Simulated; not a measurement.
# Zn10Cd6Te10Se6 interface cell: levels of theory, part 2 of 2

Aim: for Zn10Cd6Te10Se6 interface cell, compare levels of theory; the runs are relaxing cell and atoms and single point.

DFT PBEsol, scalar-relativistic, plane waves, PAW, and further levels as typed in the inputs. The steps go on from the part before.

### Step 3. Single point: PBE

It takes the final geometry of step 2.

input.yaml reads:

```yaml
crystal:
  lattice:
    - [4.3055731906, 0.0, 0.0]
    - [0.0, 6.089, 0.0]
    - [0.0, 0.0, 34.2335798917]
  atoms:
    - { symbol: Cd, position: [0.0, 0.0217018941, -4.33482e-05] }
    - { symbol: Se, position: [0.5, 0.2726731433, -0.0015564582] }
    - { symbol: Cd, position: [0.5, 0.525535374, 0.0611693648] }
    - { symbol: Se, position: [0.0, 0.7744260923, 0.0630045993] }
    - { symbol: Cd, position: [0.0, 0.0252214616, 0.1257643685] }
    - { symbol: Se, position: [0.5, 0.274694855, 0.1241204068] }
    - { symbol: Cd, position: [0.5, 0.5252214616, 0.1867356315] }
    - { symbol: Se, position: [0.0, 0.774694855, 0.1883795932] }
    - { symbol: Cd, position: [0.0, 0.025535374, 0.2513306352] }
    - { symbol: Se, position: [0.5, 0.2744260923, 0.2494954007] }
    - { symbol: Cd, position: [0.5, 0.5217018941, 0.3125433482] }
    - { symbol: Se, position: [0.0, 0.7726731433, 0.3140564582] }
    - { symbol: Zn, position: [0.0, -0.0133076935, 0.3743111545] }
    - { symbol: Te, position: [0.5, 0.2344627562, 0.3762778473] }
    - { symbol: Zn, position: [0.5, 0.4864431161, 0.4384123868] }
    - { symbol: Te, position: [0.0, 0.735150166, 0.4370295634] }
    - { symbol: Zn, position: [0.0, -0.0142193477, 0.4996351386] }
    - { symbol: Te, position: [0.5, 0.2346200835, 0.5005305545] }
    - { symbol: Zn, position: [0.5, 0.4863649776, 0.5628825378] }
    - { symbol: Te, position: [0.0, 0.7351357361, 0.5623020232] }
    - { symbol: Zn, position: [0.0, -0.0138684432, 0.6247774201] }
    - { symbol: Te, position: [0.5, 0.2349658285, 0.6252319885] }
    - { symbol: Zn, position: [0.5, 0.4861315568, 0.6877225799] }
    - { symbol: Te, position: [0.0, 0.7349658285, 0.6872680115] }
    - { symbol: Zn, position: [0.0, -0.0136350224, 0.7496174622] }
    - { symbol: Te, position: [0.5, 0.2351357361, 0.7501979768] }
    - { symbol: Zn, position: [0.5, 0.4857806523, 0.8128648614] }
    - { symbol: Te, position: [0.0, 0.7346200835, 0.8119694455] }
    - { symbol: Zn, position: [0.0, -0.0135568839, 0.8740876132] }
    - { symbol: Te, position: [0.5, 0.235150166, 0.8754704366] }
    - { symbol: Zn, position: [0.5, 0.4866923065, 0.9381888455] }
    - { symbol: Te, position: [0.0, 0.7344627562, 0.9362221527] }
scf:
  occupations: { method: gaussian, width: 0.02 }
  n_extra_bands: 6
output:
  eigenvalues: true
kpoints:
  mp_grid: { grid: [6, 4, 1] }
hamiltonian:
  xc: pbe
```

Run with:

```bash
$ dft run input.yaml --threads 4 --pin off --max-ram 11776MiB --backend cpu --events-out ev --progress --plain --runs-dir out
```

The log of the run, shortened:

```text
Warning: RAYON_NUM_THREADS=4 ignored (pool sized by the plan → 4); use --threads N
scf.n_extra_bands = 6 over 248 filled bands (N_el = 496.0): the run solves 254 bands
[...]
Pseudopotentials: kind: paw
Pseudopotential: Cd, paw, valence charge 20, recommended cutoff 420 eV (normal), Cd.paw
Pseudopotential: Se, paw, valence charge 16, recommended cutoff 420 eV (normal), Se.paw
Pseudopotential: Zn, paw, valence charge 12, recommended cutoff 420 eV (normal), Zn.paw
Pseudopotential: Te, paw, valence charge 16, recommended cutoff 420 eV (normal), Te.paw
Functional definition: PBE
[...]
Crystal: 32 atoms, lattice volume = 897.489 Å³
Basis set: ecut = 420 eV, 17581 PW (Γ)
Bands: 254, of which v1, the nominal top of the filled ones, is band 248 counted from 1 (247 counted from 0)
Symmetry: 4 space group operations
Space group: Pmn21 (ITA 31), of the structure as read, at distance tolerance 9.6e-5 Å
k-points: 12 of 24 (time reversal used)
[...]
SCF iter   1: F=—  HF=-185347.693937 eV  |F-HF|=—  |Δ(HF+E_count)|=         —  Δρ=1.07e-3  dr2=8.36e-2  ethr=1.77e-3  ⟨swp⟩=6.0  Hψ=12228  notcnv=0
[...]
SCF iter   9: F=-185347.684973 eV  HF=-185347.684973 eV  |F-HF|=4.75e-8  |Δ(HF+E_count)|=   2.77e-7  Δρ=3.12e-6  dr2=6.68e-8  ethr=2.02e-11  ⟨swp⟩=6.5  Hψ=11653  notcnv=0
[...]
SCF converged after 9 iterations
Free energy (F): -185347.684973 eV
[...]
E sigma→0 (E₀):  -185347.684973 eV
Fermi energy:    7.780131 eV
[...]
--- Band table (eV; the first three rows and the last of 12) ---
[...]
```

It took 47 s on 4 threads of Intel Xeon 6975P-C (Granite Rapids), shared host; peak memory 5.5 GiB.

### Step 4. Single point: PBE with spin-orbit coupling, mesh 4×3×1

It takes the final geometry of step 2.

Changes to input.yaml since step 3:

```diff
@@ -40,3 +40,3 @@
   occupations: { method: gaussian, width: 0.02 }
-  n_extra_bands: 6
+  n_extra_bands: 8
 output:
@@ -44,4 +44,8 @@
 kpoints:
-  mp_grid: { grid: [6, 4, 1] }
+  mp_grid: { grid: [4, 3, 1] }
 hamiltonian:
   xc: pbe
+  pseudopotentials: { kind: paw_fr }
+magnetization:
+  noncollinear: true
+  spin_orbit: true
```

Run with:

```bash
$ dft run input.yaml --threads 4 --pin off --max-ram 11776MiB --backend cpu --events-out ev --progress --plain --runs-dir out
```

The log of the run, shortened:

```text
Warning: RAYON_NUM_THREADS=4 ignored (pool sized by the plan → 4); use --threads N
scf.n_extra_bands = 8 over 496 filled bands (N_el = 496.0): the run solves 504 bands
[...]
Pseudopotentials: kind: paw_fr
Pseudopotential: Cd, paw_fr, valence charge 20, recommended cutoff 420 eV (normal), Cd.paw#standard-fr
Pseudopotential: Se, paw_fr, valence charge 16, recommended cutoff 420 eV (normal), Se.paw#standard-fr
Pseudopotential: Zn, paw_fr, valence charge 12, recommended cutoff 420 eV (normal), Zn.paw#standard-fr
Pseudopotential: Te, paw_fr, valence charge 16, recommended cutoff 420 eV (normal), Te.paw#standard-fr
[... 1 set-up line as earlier in the session ...]
[...]
  site 20: m = (+0.0000, +0.0000, +0.0000) μB, |m| = 0.0000 μB  (R = 1.08 Å)
  site 21: m = (+0.0000, +0.0000, +0.0000) μB, |m| = 0.0000 μB  (R = 1.08 Å)
  site 22: m = (+0.0000, +0.0000, +0.0000) μB, |m| = 0.0000 μB  (R = 1.08 Å)
  site 23: m = (+0.0000, +0.0000, +0.0000) μB, |m| = 0.0000 μB  (R = 1.08 Å)
  site 24: m = (+0.0000, +0.0000, +0.0000) μB, |m| = 0.0000 μB  (R = 1.08 Å)
  site 25: m = (+0.0000, +0.0000, +0.0000) μB, |m| = 0.0000 μB  (R = 1.08 Å)
  site 26: m = (+0.0000, +0.0000, +0.0000) μB, |m| = 0.0000 μB  (R = 1.09 Å)
  site 27: m = (+0.0000, +0.0000, +0.0000) μB, |m| = 0.0000 μB  (R = 1.08 Å)
  site 28: m = (+0.0000, +0.0000, +0.0000) μB, |m| = 0.0000 μB  (R = 1.08 Å)
  site 29: m = (+0.0000, +0.0000, +0.0000) μB, |m| = 0.0000 μB  (R = 1.09 Å)
  site 30: m = (+0.0000, +0.0000, +0.0000) μB, |m| = 0.0000 μB  (R = 1.01 Å)
  site 31: m = (+0.0000, +0.0000, +0.0000) μB, |m| = 0.0000 μB  (R = 1.08 Å)
Free energy (F): -185392.365530 eV
[...]
E sigma→0 (E₀):  -185392.365530 eV
Fermi energy:    7.914910 eV
[...]
--- Band table (eV; the first three rows and the last of 6) ---
[...]
```

Run time: 6.7 min. Hardware: 4 threads of Intel Xeon 6975P-C (Granite Rapids), shared host; peak memory 9.1 GiB.

### Step 5. Single point: r2SCAN, no spin, mesh 6×4×1

It takes the final geometry of step 2.

Changes to input.yaml since step 4:

```diff
@@ -40,12 +40,12 @@
   occupations: { method: gaussian, width: 0.02 }
-  n_extra_bands: 8
+  n_extra_bands: 6
 output:
   eigenvalues: true
+  write_density: true
+  write_potential: true
+  elf: true
+  volumetric_format: npy
 kpoints:
-  mp_grid: { grid: [4, 3, 1] }
+  mp_grid: { grid: [6, 4, 1] }
 hamiltonian:
-  xc: pbe
-  pseudopotentials: { kind: paw_fr }
-magnetization:
-  noncollinear: true
-  spin_orbit: true
+  xc: r2scan
```

Run with:

```bash
$ dft run input.yaml --threads 4 --pin off --max-ram 11776MiB --backend cpu --events-out ev --progress --plain --runs-dir out
```

The log of the run:

```text
Warning: RAYON_NUM_THREADS=4 ignored (pool sized by the plan → 4); use --threads N
scf.n_extra_bands = 6 over 248 filled bands (N_el = 496.0): the run solves 254 bands
[... 2 set-up lines as earlier in the session ...]
Pseudopotential: Cd, paw, valence charge 20, recommended cutoff 500 eV (meta_gga), Cd.paw
Pseudopotential: Se, paw, valence charge 16, recommended cutoff 500 eV (meta_gga), Se.paw
Pseudopotential: Zn, paw, valence charge 12, recommended cutoff 500 eV (meta_gga), Zn.paw
Pseudopotential: Te, paw, valence charge 16, recommended cutoff 500 eV (meta_gga), Te.paw
Functional definition: r2SCAN
  parameter k0 = 0.174
  parameter k1 = 0.065
  parameter a1 = 4.9479
  exchange = r2scan_x(k0 = k0, k1 = k1, a1 = a1)
  correlation = r2scan_c
Crystal: 32 atoms, lattice volume = 897.489 Å³
Basis set: ecut = 500 eV, 22749 PW (Γ), exchange–correlation on 128×180×1000 points (64 copies of the dense FFT grid, shifted against one another)
Bands: 254, of which v1, the nominal top of the filled ones, is band 248 counted from 1 (247 counted from 0)
[... 2 set-up lines as earlier in the session ...]
k-points: 12 of 24 (time reversal used)
[... 5 set-up lines as earlier in the session ...]
PAW frozen core: Cd, regenerated for the run's functional (the file was generated under x = pbe(κ = 0.804, μ = 0.2195149727645171), c = pbe(β = 0.06672455060314922))
PAW frozen core: Se, regenerated for the run's functional (the file was generated under x = pbe(κ = 0.804, μ = 0.2195149727645171), c = pbe(β = 0.06672455060314922))
PAW frozen core: Zn, regenerated for the run's functional (the file was generated under x = pbe(κ = 0.804, μ = 0.2195149727645171), c = pbe(β = 0.06672455060314922))
PAW frozen core: Te, regenerated for the run's functional (the file was generated under x = pbe(κ = 0.804, μ = 0.2195149727645171), c = pbe(β = 0.06672455060314922))
PAW one-centre angular grid: Cd, 590 points (default); XC on 160 Gauss nodes
PAW one-centre angular grid: Se, 590 points (default); XC on 160 Gauss nodes
PAW one-centre angular grid: Zn, 590 points (default); XC on 261 of its mesh's 2673 points in the sphere
PAW one-centre angular grid: Te, 590 points (default); XC on 160 Gauss nodes
[... 2 set-up lines as earlier in the session ...]
Functional: x = r2scan, c = r2scan; τ floored in thin density (d = 2e-4 eV/Å³)
SCF iter   1: F=—  HF=-185703.280724 eV  |F-HF|=—  |Δ(HF+E_count)|=         —  Δρ=1.03e-2  dr2=5.33e-1  dr2_τ=1.15e-1  ethr=1.77e-3  ⟨swp⟩=6.0  Hψ=12947  notcnv=0
preconditioner: auto → Resta (q_TF=auto, 2.472 Å⁻¹)  ε∞=6.1  [insulator: Δε(μ)=1.219 eV  Ē_g=9.359 eV  σ=0.020 eV  W_gap=1.00  n_scr=224 (ndim 8)  ℏωp=21.0 eV  f_vac=0.142  D(μ)=0.00/eV (n_scr^D=0)  ε∞_Penn≈6.1]
SCF iter   2: F=—  HF=-185703.298933 eV  |F-HF|=—  |Δ(HF+E_count)|=   1.82e-2  Δρ=2.13e-3  dr2=3.46e-2  dr2_τ=4.56e-3  ethr=1.07e-4  ⟨swp⟩=2.7  Hψ=5691  notcnv=0  defer=14
SCF iter   3: F=—  HF=-185703.287245 eV  |F-HF|=—  |Δ(HF+E_count)|=   1.17e-2  Δρ=2.40e-3  dr2=3.00e-2  dr2_τ=1.16e-3  ethr=6.98e-6  ⟨swp⟩=2.7  Hψ=5140  notcnv=0  defer=14
SCF iter   4: F=—  HF=-185703.288222 eV  |F-HF|=—  |Δ(HF+E_count)|=   9.78e-4  Δρ=8.99e-4  dr2=5.72e-3  dr2_τ=1.95e-4  ethr=6.04e-6  ⟨swp⟩=2.0  Hψ=4000  notcnv=0  defer=14
SCF iter   5: F=—  HF=-185703.288593 eV  |F-HF|=—  |Δ(HF+E_count)|=   3.70e-4  Δρ=2.20e-4  dr2=5.71e-4  dr2_τ=2.38e-5  ethr=1.15e-6  ⟨swp⟩=2.0  Hψ=5704  notcnv=0  defer=14
SCF iter   6: F=—  HF=-185703.288784 eV  |F-HF|=—  |Δ(HF+E_count)|=   1.92e-4  Δρ=7.06e-5  dr2=7.76e-5  dr2_τ=1.65e-6  ethr=1.15e-7  ⟨swp⟩=2.0  Hψ=5974  notcnv=0  defer=14
SCF iter   7: F=—  HF=-185703.289072 eV  |F-HF|=—  |Δ(HF+E_count)|=   2.88e-4  Δρ=3.12e-5  dr2=8.56e-6  dr2_τ=9.55e-8  ethr=1.56e-8  ⟨swp⟩=2.0  Hψ=5788  notcnv=0  defer=14
SCF iter   8: F=—  HF=-185703.289078 eV  |F-HF|=—  |Δ(HF+E_count)|=   5.47e-6  Δρ=2.64e-5  dr2=4.21e-6  dr2_τ=4.18e-8  ethr=1.73e-9  ⟨swp⟩=2.0  Hψ=5154  notcnv=0  defer=14
SCF iter   9: F=—  HF=-185703.289076 eV  |F-HF|=—  |Δ(HF+E_count)|=   1.91e-6  Δρ=7.40e-6  dr2=4.53e-7  dr2_τ=7.96e-9  ethr=8.49e-10  ⟨swp⟩=2.0  Hψ=4645  notcnv=0  defer=14
SCF iter  10: F=-185703.289076 eV  HF=-185703.289076 eV  |F-HF|=5.35e-8  |Δ(HF+E_count)|=   1.50e-7  Δρ=2.41e-6  dr2=5.25e-8  dr2_τ=1.27e-9  ethr=2.02e-11  ⟨swp⟩=7.2  Hψ=11972  notcnv=0
SCF 1 converged in 10 iterations: F = -185703.289076 eV  dr2 = 5.25e-8
SCF converged after 10 iterations
Free energy (F): -185703.289076 eV
Harris-Foulkes:  -185703.289076 eV  (|F-HF|=5.35e-8)
Internal energy: -185703.289076 eV  (E = F + TS)
E sigma→0 (E₀):  -185703.289076 eV
Fermi energy:    7.740198 eV
--- Per-component energies (eV) ---
  E_band       = -8432.003225
  E_kinetic    = 6857.901557
  E_local      = -88672.696974  (includes V_loc(G=0)·N_el)
  E_nonlocal   = -291.365611
  E_hartree    = 43675.924422
  E_xc         = -3991.770016
  E_vxc        = -3763.573757  (∫ρ·V_xc dr)
  E_paw        = -101553.363352  (= ΣΔE_a)
  E_vpaw       = -10146.776824  (= ΣTr[D̂ρ^β])
  E_aug_tail   = -0.002180  (compensation charges beyond the density's cutoff)
  E_vtau       = 232.665333  (kinetic-family band-sum trace: ∫τ·v_τ [+ j·A + Jᵃ·Aᵃ] dr)
  E_ewald      = -41714.962045
  E_core_change = -12.954878  (= ΣΔE_core)
  E_smearing   = -0.000000  (= −TS)
  E_closure    = -0.000000  (closes the sum)
  Σ components = -185703.289076   (vs F -185703.289076, Δ=0.00e0)
--- Band table (eV; the first three rows and the last of 12) ---
  k-point 0: bands = ["-97.7897", "-97.7897", "-97.7563", "-97.7563", "-97.7315", "-97.7314", "-57.9566", "-57.9566", "-57.9437", "-57.9437", "-57.9419", "-57.9419", "-57.9177", "-57.9177", "-57.9164", "-57.9164", "-57.9153", "-57.9153", "-57.8932", "-57.8932", "-57.8917", "-57.8917", "-57.8903", "-57.8902", "-40.7485", "-40.7485", "-40.7461", "-40.7461", "-40.7427", "-40.7427", "-40.7424", "-40.7424", "-40.7380", "-40.7380", "-40.6795", "-40.6795", "-40.6794", "-40.6794", "-40.6793", "-40.6792", "-40.6776", "-40.6776", "-40.6766", "-40.6766", "-40.6747", "-40.6747", "-40.6746", "-40.6746", "-40.6746", "-40.6746", "-40.6713", "-40.6713", "-40.6706", "-40.6706", "-29.7814", "-29.7812", "-29.7811", "-29.7808", "-29.7807", "-29.7807", "-29.7800", "-29.7799", "-29.7796", "-29.7794", "-29.7791", "-29.7787", "-29.7784", "-29.7784", "-29.7777", "-29.7777", "-29.7772", "-29.7772", "-29.7751", "-29.7751", "-29.7747", "-29.7747", "-29.7743", "-29.7743", "-29.7675", "-29.7673", "-29.7667", "-29.7666", "-29.7665", "-29.7665", "-29.7653", "-29.7647", "-29.7642", "-29.7642", "-29.7640", "-29.7640", "-29.7621", "-29.7621", "-29.7596", "-29.7596", "-29.7371", "-29.7371", "-29.7358", "-29.7358", "-29.7309", "-29.7309", "-29.7242", "-29.7242", "-29.7175", "-29.7175", "-6.3038", "-6.2228", "-6.0949", "-5.9708", "-5.8769", "-5.8359", "-4.9733", "-4.8480", "-4.6631", "-4.4444", "-4.2200", "-4.0134", "-3.8708", "-3.7880", "-3.7523", "-3.7454", "-1.5254", "-1.5127", "-1.5032", "-1.5006", "-1.4706", "-1.4482", "-1.4246", "-1.3992", "-1.3857", "-1.3797", "-1.3392", "-1.3337", "-1.3163", "-1.2775", "-1.2507", "-1.2373", "-1.1921", "-1.1782", "-1.1772", "-1.1721", "-1.1499", "-1.1450", "-1.1422", "-1.1399", "-1.1270", "-1.0908", "-1.0871", "-0.9682", "-0.7768", "-0.7257", "0.1120", "0.1133", "0.1144", "0.1255", "0.1297", "0.1333", "0.1439", "0.1565", "0.1595", "0.1670", "0.1797", "0.1828", "0.1905", "0.1921", "0.1929", "0.1931", "0.2114", "0.2167", "0.2337", "0.2362", "0.2483", "0.2547", "0.2704", "0.2753", "0.2868", "0.2924", "0.3189", "0.3401", "0.3533", "0.3611", "0.3614", "0.3621", "0.3669", "0.3686", "0.3717", "0.3731", "0.3767", "0.3805", "0.3856", "0.3872", "0.3923", "0.3938", "0.4069", "0.4071", "0.4079", "0.4798", "0.5657", "0.6056", "0.6269", "0.6326", "2.1009", "2.1438", "2.2130", "2.3362", "2.5522", "2.6186", "2.6857", "2.9600", "3.0206", "3.7461", "3.7747", "4.0261", "4.0466", "4.0898", "4.1016", "4.5214", "4.5450", "4.5573", "4.5972", "4.8239", "4.8379", "4.9065", "4.9517", "4.9853", "4.9970", "5.2391", "5.2505", "5.2742", "5.3504", "5.6175", "5.6650", "6.0482", "6.0506", "6.1067", "6.1131", "6.1685", "6.1913", "6.4180", "6.5079", "6.6182", "6.6479", "6.8331", "6.8889", "7.0175", "7.0729", "7.1423", "7.1554", "7.2084", "8.2720", "9.1969", "9.4411", "9.8733", "9.9911", "10.0459"]
[... 3 lines left out ...]
```

Run time: 94 s. Hardware: 4 threads of Intel Xeon 6975P-C (Granite Rapids), shared host; peak memory 7.9 GiB.

Density in a lattice plane of the grid's cell (edges 6.09 and 34.23 Å, at 0.000 of the third edge), which holds Cd and Se and Zn and Te.

Values in e/Å³, 12 rows by 6 columns:
```
 0.13  0.03  0.02  0.12  1.48  0.91
 0.14  0.03  0.02  0.11  1.10  0.80
42.59  0.20  0.04  0.01  0.04  0.43
 0.13  0.03  0.02  0.11  1.23  0.84
 0.14  0.03  0.02  0.11  1.15  0.82
42.31  0.20  0.04  0.01  0.04  0.43
 0.13  0.03  0.02  0.11  1.28  0.86
 0.18  0.03  0.01  0.06  0.66  1.46
23.73  1.37  0.04  0.01  0.02  0.26
 0.21  0.05  0.01  0.05  0.53  1.07
 0.19  0.04  0.01  0.05  0.60  1.27
24.62  1.19  0.04  0.01  0.03  0.30
```
Columns run along the first of these edges and rows up along the second, over one cell in 6 and 12 even steps from the bottom left corner. Atoms in the plane (fractional): Cd at (0.02, 1.00), Se at (0.77, 0.06), Cd at (0.03, 0.13), Se at (0.77, 0.19), Cd at (0.03, 0.25), Se at (0.77, 0.31), Zn at (0.99, 0.37), Te at (0.74, 0.44), Zn at (0.99, 0.50), Te at (0.74, 0.56), Zn at (0.99, 0.62), Te at (0.73, 0.69), Zn at (0.99, 0.75), Te at (0.73, 0.81), Zn at (0.99, 0.87), Te at (0.73, 0.94).

ELF in the same plane.

Ten even steps from '0' (0.00) to '9' (0.90):
```
400624
110176
110166
500624
010001
500624
110166
110166
500624
010001
500624
110176
110066
500387
930001
600386
320055
310065
500387
930001
```
Columns run along the first of these edges and rows up along the second, over one cell in 6 and 20 even steps from the bottom left corner. Atoms in the plane (fractional): Cd at (0.02, 1.00), Se at (0.77, 0.06), Cd at (0.03, 0.13), Se at (0.77, 0.19), Cd at (0.03, 0.25), Se at (0.77, 0.31), Zn at (0.99, 0.37), Te at (0.74, 0.44), Zn at (0.99, 0.50), Te at (0.74, 0.56), Zn at (0.99, 0.62), Te at (0.73, 0.69), Zn at (0.99, 0.75), Te at (0.73, 0.81), Zn at (0.99, 0.87), Te at (0.73, 0.94).

Both are smooth fields of the valence electrons: close to the nuclei they are not physical.

The highest ELF values outside the cores: 0.82 in the shell around Se, 0.8 Å from Se; 0.72 on the Te–Zn line, 1.3 Å from Te; 0.71 between the atoms, 1.3 Å from Te.

### Step 6. The runs side by side

This closing draws on all 2 parts.

```
step                         level  k mesh  energy (eV)  gap on the mesh (eV)     time
   2                        PBEsol   6×4×1  -183488.738                  0.55  5.8 min
   3                           PBE   6×4×1  -185347.685                  0.65     47 s
   4  PBE with spin-orbit coupling   4×3×1  -185392.366                  0.43  6.7 min
   5                        r2SCAN   6×4×1  -185703.289                  1.06     94 s
```

Totals of different systems or levels have different zeros; only balanced differences at one level mean anything.

In words: The rows set the runs side by side; convergence of the settings was not tested in this session.

The gaps are Kohn-Sham values of a semilocal functional, not quasiparticle or optical gaps. 
